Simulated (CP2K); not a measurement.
# SnNH2F (SMILES [NH2][Sn][F]) at PBE0/TZV2P-MOLOPT-PBE0-GTH (core potential)

Aim: the vertical singlet–triplet gap of SnNH2F at PBE0/TZV2P-MOLOPT-PBE0-GTH (core potential), from 2 runs. 

The results are computed with CP2K 2026.2.

2 further runs of the same task are left out: 2 set aside as unsound or not needed. Runs told in other sessions of the task aren't counted.

## Step 1: The structure to begin with

The species is SnNH2F (5 atoms), meant as a singlet with charge 0. SMILES: `[NH2][Sn][F]`. Geometry: relaxed at PBE0-D4/def2-TZVP. This is one conformer, not always the lowest.

Bond lengths: N1–Sn2 2.003 Å, Sn2–F3 1.951 Å, N1–H4 1.008 Å, N1–H5 1.010 Å. Angles: N1–Sn2–F3 92.0°, Sn2–N1–H4 126.2°, Sn2–N1–H5 121.8°, H4–N1–H5 112.0°.

## Step 2: The energy at PBE0/TZV2P-MOLOPT-PBE0-GTH (core potential)

mol.inp

```
&GLOBAL
 PROJECT mol
 RUN_TYPE ENERGY
 PRINT_LEVEL MEDIUM
&END GLOBAL

&FORCE_EVAL
 METHOD QUICKSTEP
 &DFT
  BASIS_SET_FILE_NAME BASIS_MOLOPT_UZH
  BASIS_SET_FILE_NAME BASIS_ADMM_UZH
  POTENTIAL_FILE_NAME POTENTIAL_UZH
  CHARGE 0
  MULTIPLICITY 1
  &QS
   METHOD GPW
   EPS_DEFAULT 1.0E-10
  &END QS
  &MGRID
   CUTOFF 400
   REL_CUTOFF 50
   NGRIDS 4
  &END MGRID
  ! cluster boundary conditions
  &POISSON
   PERIODIC NONE
   POISSON_SOLVER MULTIPOLE
  &END POISSON
  ! self-consistent field
  &SCF
   SCF_GUESS ATOMIC
   EPS_SCF 1.0E-06
   MAX_SCF 30
   &OT ON
    MINIMIZER DIIS
    PRECONDITIONER FULL_SINGLE_INVERSE
   &END OT
   &OUTER_SCF
    EPS_SCF 1.0E-06
    MAX_SCF 5
   &END OUTER_SCF
  &END SCF
  ! exchange and correlation
  &XC
   &XC_FUNCTIONAL
    &PBE
     SCALE_X 0.75
     SCALE_C 1.0
    &END PBE
   &END XC_FUNCTIONAL
   &HF
    FRACTION 0.25
    &SCREENING
     EPS_SCHWARZ 1.0E-09
     SCREEN_ON_INITIAL_P F
    &END SCREENING
    &INTERACTION_POTENTIAL
     POTENTIAL_TYPE COULOMB
    &END INTERACTION_POTENTIAL
    &MEMORY
     MAX_MEMORY 1050
    &END MEMORY
   &END HF
  &END XC
  &AUXILIARY_DENSITY_MATRIX_METHOD
   ADMM_TYPE ADMMS
   EXCH_CORRECTION_FUNC PBEX
  &END AUXILIARY_DENSITY_MATRIX_METHOD
  ! extra output
  &PRINT
   &MOMENTS
    PERIODIC F
    REFERENCE COM
    MAX_MOMENT 1
   &END MOMENTS
   &MO_CUBES
    NLUMO 1
    NHOMO -1
    WRITE_CUBE F
   &END MO_CUBES
   &HIRSHFELD OFF
   &END HIRSHFELD
  &END PRINT
 &END DFT
 ! atoms, cell and kinds
 &SUBSYS
  ! box in angstrom
  &CELL
   ABC [angstrom] 8.7 10.1 9.6
   PERIODIC NONE
  &END CELL
  &COORD
   N      3.937050     5.748800     4.293400
   Sn     4.578850     5.199600     6.109900
   F      5.206850     3.477400     5.441000
   H      3.493150     6.622600     4.057600
   H      4.033750     5.144400     3.490100
  &END COORD
  &KIND N
   BASIS_SET ORB TZV2P-MOLOPT-PBE0-GTH-q5
   BASIS_SET AUX_FIT admm-tzp-q5
   POTENTIAL GTH-PBE0-q5
  &END KIND
  &KIND Sn
   BASIS_SET ORB TZV2P-MOLOPT-PBE0-GTH-q4
   BASIS_SET AUX_FIT admm-tzp-q4
   POTENTIAL GTH-PBE0-q4
  &END KIND
  &KIND F
   BASIS_SET ORB TZV2P-MOLOPT-PBE0-GTH-q7
   BASIS_SET AUX_FIT admm-tzp-q7
   POTENTIAL GTH-PBE0-q7
  &END KIND
  &KIND H
   BASIS_SET ORB TZV2P-MOLOPT-PBE0-GTH-q1
   BASIS_SET AUX_FIT admm-tzp-q1
   POTENTIAL GTH-PBE0-q1
  &END KIND
 &END SUBSYS
&END FORCE_EVAL
```

Run with:

```
OMP_NUM_THREADS=1 cp2k.psmp mol.inp > mol.out
```

What it wrote:

```text
CP2K| version string:                                       CP2K version 2026.2
[...]
 GLOBAL| Method name                                                        CP2K
[...]
 GLOBAL| Run type                                                         ENERGY
[...]
 DFT| Spin restricted Kohn-Sham (RKS) calculation                            RKS
 DFT| Multiplicity                                                             1
[...]
 DFT| Charge                                                                   0
[...]
 FUNCTIONAL| PBE:
 QS| Method:                                                                 GPW
[...]
 QS| Density cutoff [a.u.]:                                                200.0
[...]
 QS| Relative density cutoff [a.u.]:                                        25.0
[...]
                             - Atoms:                                          5
[...]
                             - Spherical basis functions:                    115
[...]
 Number of electrons:                                                         18
[...]
     1 OT DIIS     0.80E-01    2.5     0.20958632       -36.5018639204 -3.65E+01
[...]
     4 OT DIIS     0.80E-01    1.6     0.00000053       -38.8256065222 -1.99E-10
  *** SCF run converged in     4 steps ***
[...]
  Overlap energy of the core charge distribution:               0.00000034559449
  Self energy of the core charge distribution:               -100.72782616319894
  Core Hamiltonian energy:                                     28.01834965080670
  Hartree energy:                                              42.77031938996226
  Exchange-correlation energy:                                 -6.83916704844026
  Hartree-Fock Exchange energy:                                -2.04728269690667
  Total energy:                                               -38.82560652218243
[...]
                     Mulliken Population Analysis
 #  Atom  Element  Kind  Atomic population                           Net charge
       1     N        1          5.511070                             -0.511070
       2     Sn       2          3.110331                              0.889669
       3     F        3          7.594804                             -0.594804
       4     H        4          0.902333                              0.097667
       5     H        4          0.881461                              0.118539
 # Total charge                             18.000000                  0.000000
[...]
  Dipole moment [Debye]
    X= -0.1169306E+01 Y=  0.2775549E+01 Z=  0.3388585E+00  Total=      3.0308042
[...]
 HOMO - LUMO gap [eV] :    5.628968
 ENERGY| Total FORCE_EVAL ( QS ) energy [hartree]            -38.825606522182426
[...]
```

It took 56 s on 1 thread of Arm Neoverse V2, shared host; peak memory 0.81 GiB.

## Step 3: The triplet at the same level

molecule.xyz

```xyz
5

N     -0.302900     0.495500    -0.393300
Sn     0.338900    -0.053700     1.423200
F      0.966900    -1.775900     0.754300
H     -0.746800     1.369300    -0.629100
H     -0.206200    -0.108900    -1.196600
```

run.inp

```
&GLOBAL
 PROJECT_NAME run
 RUN_TYPE ENERGY
 PRINT_LEVEL MEDIUM
&END GLOBAL
&FORCE_EVAL
 METHOD QUICKSTEP
 &DFT
  BASIS_SET_FILE_NAME BASIS_MOLOPT_UZH
  BASIS_SET_FILE_NAME BASIS_ADMM_UZH
  POTENTIAL_FILE_NAME POTENTIAL_UZH
  CHARGE 0
  MULTIPLICITY 3
  UNRESTRICTED_KOHN_SHAM T
  # Quickstep
  &QS
   METHOD GPW
   EPS_DEFAULT 1.0E-10
  &END QS
  &MGRID
   CUTOFF 400
   REL_CUTOFF 50
   NGRIDS 4
  &END MGRID
  # no periodic images
  &POISSON
   PERIODIC NONE
   POISSON_SOLVER MULTIPOLE
  &END POISSON
  &SCF
   SCF_GUESS ATOMIC
   EPS_SCF 1.0E-06
   MAX_SCF 60
   ADDED_MOS 3
   &DIAGONALIZATION
    ALGORITHM STANDARD
   &END DIAGONALIZATION
   &MIXING
    METHOD DIRECT_P_MIXING
    ALPHA 0.4
   &END MIXING
  &END SCF
  &XC
   &XC_FUNCTIONAL
    &PBE
     SCALE_X 0.75
     SCALE_C 1.0
    &END PBE
   &END XC_FUNCTIONAL
   # exact exchange
   &HF
    FRACTION 0.25
    &SCREENING
     EPS_SCHWARZ 1.0E-09
     SCREEN_ON_INITIAL_P F
    &END SCREENING
    &INTERACTION_POTENTIAL
     POTENTIAL_TYPE COULOMB
    &END INTERACTION_POTENTIAL
    &MEMORY
     MAX_MEMORY 1050
    &END MEMORY
   &END HF
  &END XC
  &AUXILIARY_DENSITY_MATRIX_METHOD
   ADMM_TYPE ADMMS
   EXCH_CORRECTION_FUNC PBEX
  &END AUXILIARY_DENSITY_MATRIX_METHOD
  # extra output
  &PRINT
   &MOMENTS
    PERIODIC F
    REFERENCE COM
    MAX_MOMENT 1
   &END MOMENTS
   &MO ON
    ENERGIES T
    OCCUPATION_NUMBERS T
    NDIGITS 6
    &EACH
     QS_SCF 0
    &END EACH
    ADD_LAST NUMERIC
   &END MO
   &HIRSHFELD OFF
   &END HIRSHFELD
  &END PRINT
 &END DFT
 &SUBSYS
  &CELL
   ABC [angstrom] 8.7 10.1 9.6
   PERIODIC NONE
  &END CELL
  &TOPOLOGY
   COORD_FILE_NAME molecule.xyz
   COORD_FILE_FORMAT XYZ
   &CENTER_COORDINATES
   &END CENTER_COORDINATES
  &END TOPOLOGY
  &KIND N
   BASIS_SET ORB TZV2P-MOLOPT-PBE0-GTH-q5
   BASIS_SET AUX_FIT admm-tzp-q5
   POTENTIAL GTH-PBE0-q5
  &END KIND
  &KIND Sn
   BASIS_SET ORB TZV2P-MOLOPT-PBE0-GTH-q4
   BASIS_SET AUX_FIT admm-tzp-q4
   POTENTIAL GTH-PBE0-q4
  &END KIND
  &KIND F
   BASIS_SET ORB TZV2P-MOLOPT-PBE0-GTH-q7
   BASIS_SET AUX_FIT admm-tzp-q7
   POTENTIAL GTH-PBE0-q7
  &END KIND
  &KIND H
   BASIS_SET ORB TZV2P-MOLOPT-PBE0-GTH-q1
   BASIS_SET AUX_FIT admm-tzp-q1
   POTENTIAL GTH-PBE0-q1
  &END KIND
 &END SUBSYS
&END FORCE_EVAL
```

Run with:

```
OMP_NUM_THREADS=1 cp2k.psmp run.inp > run.out
```

What it wrote:

```text
CP2K| version string:                                       CP2K version 2026.2
[...]
 GLOBAL| Method name                                                        CP2K
[...]
 GLOBAL| Run type                                                         ENERGY
[...]
 DFT| Spin unrestricted (spin-polarized) Kohn-Sham calculation               UKS
 DFT| Multiplicity                                                             3
[...]
 DFT| Charge                                                                   0
[...]
 FUNCTIONAL| PBE:
 QS| Method:                                                                 GPW
[...]
 QS| Density cutoff [a.u.]:                                                200.0
[...]
 QS| Relative density cutoff [a.u.]:                                        25.0
[...]
                             - Atoms:                                          5
[...]
                             - Spherical basis functions:                    115
[...]
 Number of electrons:                                                         10
[...]
     1 P_Mix/Diag. 0.40E+00    5.0     1.38305697       -36.2969689943 -3.63E+01
[...]
    34 DIIS/Diag.  0.10E-06    4.1     0.00000021       -38.7032553828 -4.19E-13
  *** SCF run converged in    34 steps ***
[...]
  Overlap energy of the core charge distribution:               0.00000034559449
  Self energy of the core charge distribution:               -100.72782616319894
  Core Hamiltonian energy:                                     28.02966367864234
  Hartree energy:                                              42.88064083347140
  Exchange-correlation energy:                                 -6.83500458629145
  Hartree-Fock Exchange energy:                                -2.05072949100941
  Total energy:                                               -38.70325538279158
[...]
  Ideal and single determinant S**2 :                    2.000000       2.004341
[...]
                     Mulliken Population Analysis
 #  Atom  Element  Kind  Atomic population (alpha,beta) Net charge  Spin moment
       1     N        1         2.861768     2.628451    -0.490219     0.233316
       2     Sn       2         2.426157     0.773338     0.800506     1.652819
       3     F        3         3.824459     3.722802    -0.547261     0.101657
       4     H        4         0.446878     0.448511     0.104611    -0.001633
       5     H        4         0.440739     0.426898     0.132363     0.013840
 # Total charge and spin       10.000000     8.000000     0.000000     2.000000
[...]
  Dipole moment [Debye]
    X= -0.1124543E+01 Y=  0.2778017E+01 Z=  0.5894749E+00  Total=      3.0544161
 ENERGY| Total FORCE_EVAL ( QS ) energy [hartree]            -38.703255382791582
[...]
```

It took 2.4 min on 1 thread of Arm Neoverse V2, shared host; peak memory 1.1 GiB.

## Step 4: What came out

Level: PBE0/TZV2P-MOLOPT-PBE0-GTH (core potential).

| quantity | value |
| --- | --- |
| singlet: total energy | -38.82561 Eh |
| singlet: dipole moment | 3.03 D |
| singlet: HOMO energy | -7.52 eV |
| singlet: LUMO energy | -1.89 eV |
| singlet: HOMO–LUMO gap | 5.63 eV |
| triplet: total energy | -38.70326 Eh |
| triplet: dipole moment | 3.05 D |
| triplet: HOMO energy (highest over α and β) | -4.48 eV |
| triplet: ⟨S²⟩ | 2.004 |
| vertical energy of the triplet above the singlet | 3.329 eV |

**Reading.** At this shape the triplet lies 3.33 eV (77 kcal/mol) above the singlet.
